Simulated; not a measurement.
# Ru³⁺ in [Kr] 4d4 5p1: an all-electron calculation

Aim: the levels, the sizes of the orbitals and the parts of the energy of the ruthenium ion Ru3+.

Method: Dirac Kohn-Sham, exchange-only PBE, spin-unpolarised, spherical densities, point nucleus; open shells fill j = l - 1/2 first. Code: a radial shooting solver on a logarithmic mesh, Libxc functionals.

## Step 1: The atom as given

```
element       : ruthenium (Z = 44)
charge        : +3
electrons     : 41
configuration : [Kr] 4d4 5p1
```

In the logs a row gives level, spin channel, occupation and eigenvalue; Etot, Ekin, Encl (electron-nucleus), Eh (Hartree) and Exc are energies, all in hartree; err is the last residual, it the number of iterations.

## Step 2: The calculation

The run's settings:

```text
Z 44
configuration [Kr] 4d4 5p1 5s0 4f0 5d0 6p0
relativity Dirac
functional pbe,
spin unpolarised
j_filling energy
nucleus point
c 137.035999084
```

Standard output:

```text
1s1/2   1   2.0000        -807.30426649
2s1/2   1   2.0000        -117.33996306
2p1/2   1   2.0000        -108.53869791
2p3/2   1   4.0000        -103.72682270
3s1/2   1   2.0000         -21.88366983
3p1/2   1   2.0000         -18.47147752
3p3/2   1   4.0000         -17.65460044
3d3/2   1   4.0000         -11.61736425
3d5/2   1   6.0000         -11.45810212
4s1/2   1   2.0000          -4.24113715
4p1/2   1   2.0000          -3.20708301
4p3/2   1   4.0000          -3.07576097
4d3/2   1   4.0000          -1.50686980
4d5/2   1   0.0000          -1.49059233
5p1/2   1   1.0000          -0.87505777
5p3/2   1   0.0000          -0.85593046
5s1/2   1   0.0000          -1.11837988
4f5/2   1   0.0000          -0.40710004
4f7/2   1   0.0000          -0.40701040
5d3/2   1   0.0000          -0.53047967
5d5/2   1   0.0000          -0.52815096
6p1/2   1   0.0000          -0.41512361
6p3/2   1   0.0000          -0.40841726
Etot -4526.799919256615
Ekin 4713.127479566614
Encl -10894.234549517325
Eh 1784.4096463144283
Exc -130.10249562033303
err 1.7906287348744533e-09
it 14
```

## Step 3: Radial structure

From the orbitals of this run (lengths in bohr):

| level | occupation | energy (eV) | <r> | outermost maximum (interpolated) | 90 % within | nodes |
| --- | --- | --- | --- | --- | --- | --- |
| 1s1/2 | 2 | -21968 | 0.03343 | 0.0217 | 0.0599 | 0 |
| 2s1/2 | 2 | -3193.0 | 0.1453 | 0.123 | 0.225 | 1 |
| 2p1/2 | 2 | -2953.5 | 0.1236 | 0.0955 | 0.202 | 0 |
| 2p3/2 | 4 | -2822.6 | 0.1284 | 0.0995 | 0.209 | 0 |
| 3s1/2 | 2 | -595.48 | 0.4025 | 0.362 | 0.594 | 2 |
| 3p1/2 | 2 | -502.63 | 0.3956 | 0.348 | 0.598 | 1 |
| 3p3/2 | 4 | -480.41 | 0.4063 | 0.358 | 0.613 | 1 |
| 3d3/2 | 4 | -316.12 | 0.3820 | 0.299 | 0.608 | 0 |
| 3d5/2 | 6 | -311.79 | 0.3854 | 0.302 | 0.613 | 0 |
| 4s1/2 | 2 | -115.41 | 1.005 | 0.910 | 1.46 | 3 |
| 4p1/2 | 2 | -87.269 | 1.080 | 0.958 | 1.59 | 2 |
| 4p3/2 | 4 | -83.696 | 1.107 | 0.982 | 1.63 | 2 |
| 4d3/2 | 4 | -41.004 | 1.393 | 1.15 | 2.15 | 1 |
| 4d5/2 | 0 | -40.561 | 1.405 | 1.15 | 2.16 | 1 |
| 5s1/2 | 0 | -30.433 | 2.483 | 2.26 | 3.55 | 4 |
| 5p1/2 | 1 | -23.812 | 2.842 | 2.57 | 4.09 | 3 |
| 5p3/2 | 0 | -23.291 | 2.900 | 2.62 | 4.17 | 3 |
| 5d3/2 | 0 | -14.435 | 3.950 | 3.64 | 5.68 | 2 |
| 5d5/2 | 0 | -14.372 | 3.968 | 3.66 | 5.71 | 2 |
| 4f5/2 | 0 | -11.078 | 3.817 | 3.35 | 5.87 | 0 |
| 4f7/2 | 0 | -11.075 | 3.819 | 3.36 | 5.87 | 0 |

The radial density on a logarithmic grid:

| r (bohr) | 4πr²ρ (e/bohr) |
| --- | --- |
| 0.00132 | 1.619 |
| 0.00201 | 3.399 |
| 0.00310 | 7.000 |
| 0.00474 | 13.53 |
| 0.00730 | 24.48 |
| 0.0112 | 39.01 |
| 0.0171 | 52.46 |
| 0.0263 | 55.99 |
| 0.0401 | 49.26 |
| 0.0618 | 52.66 |
| 0.0945 | 68.80 |
| 0.146 | 57.72 |
| 0.222 | 45.37 |
| 0.340 | 53.75 |
| 0.523 | 25.38 |
| 0.800 | 13.45 |
| 1.23 | 10.41 |
| 1.88 | 2.719 |
| 2.90 | 0.6288 |
| 4.43 | 0.09676 |

Slater integrals of the outer shells (eV):

| integral | shells | value |
| --- | --- | --- |
| F0 | 5p1/2, 5p1/2 | 8.607 |
| F2 | 5p1/2, 5p1/2 | 4.684 |
| F0 | 5p1/2, 4d3/2 | 10.509 |
| F2 | 5p1/2, 4d3/2 | 3.442 |
| G1 | 5p1/2, 4d3/2 | 1.418 |
| G3 | 5p1/2, 4d3/2 | 1.236 |
| F0 | 5p1/2, 4p3/2 | 10.829 |
| F2 | 5p1/2, 4p3/2 | 2.793 |
| G0 | 5p1/2, 4p3/2 | 0.531 |
| G2 | 5p1/2, 4p3/2 | 0.748 |

X-ray form factor f at sin θ/λ (1/Å): 0.05: 40.43, 0.15: 36.77, 0.25: 32.12, 0.4: 25.95, 0.6: 20.45, 1: 13.94, 1.5: 8.53.

## Step 4: What came out

```
                        quantity                   value
                    total energy     -4526.79992 hartree
exchange-correlation share of it                  2.87 %
                            −T/E                  1.0412
          highest occupied level       5p1/2, -23.812 eV
    most extended occupied level  5p1/2, <r> = 2.84 bohr
 radius at density 0.001 e/bohr³               3.92 bohr
    maxima of the radial density                       4
```

The radial density shows 4 maxima for 5 occupied principal shells; where shells overlap, one shows as a shoulder or not at all. Relativity lifts −T/E to 1.041. This is not the tabulated ground configuration, so its levels and sizes aren't those of the ground state, and no measured value stands beside it.

Run time: the run behind this took 0.14 s on one thread (processor not recorded).
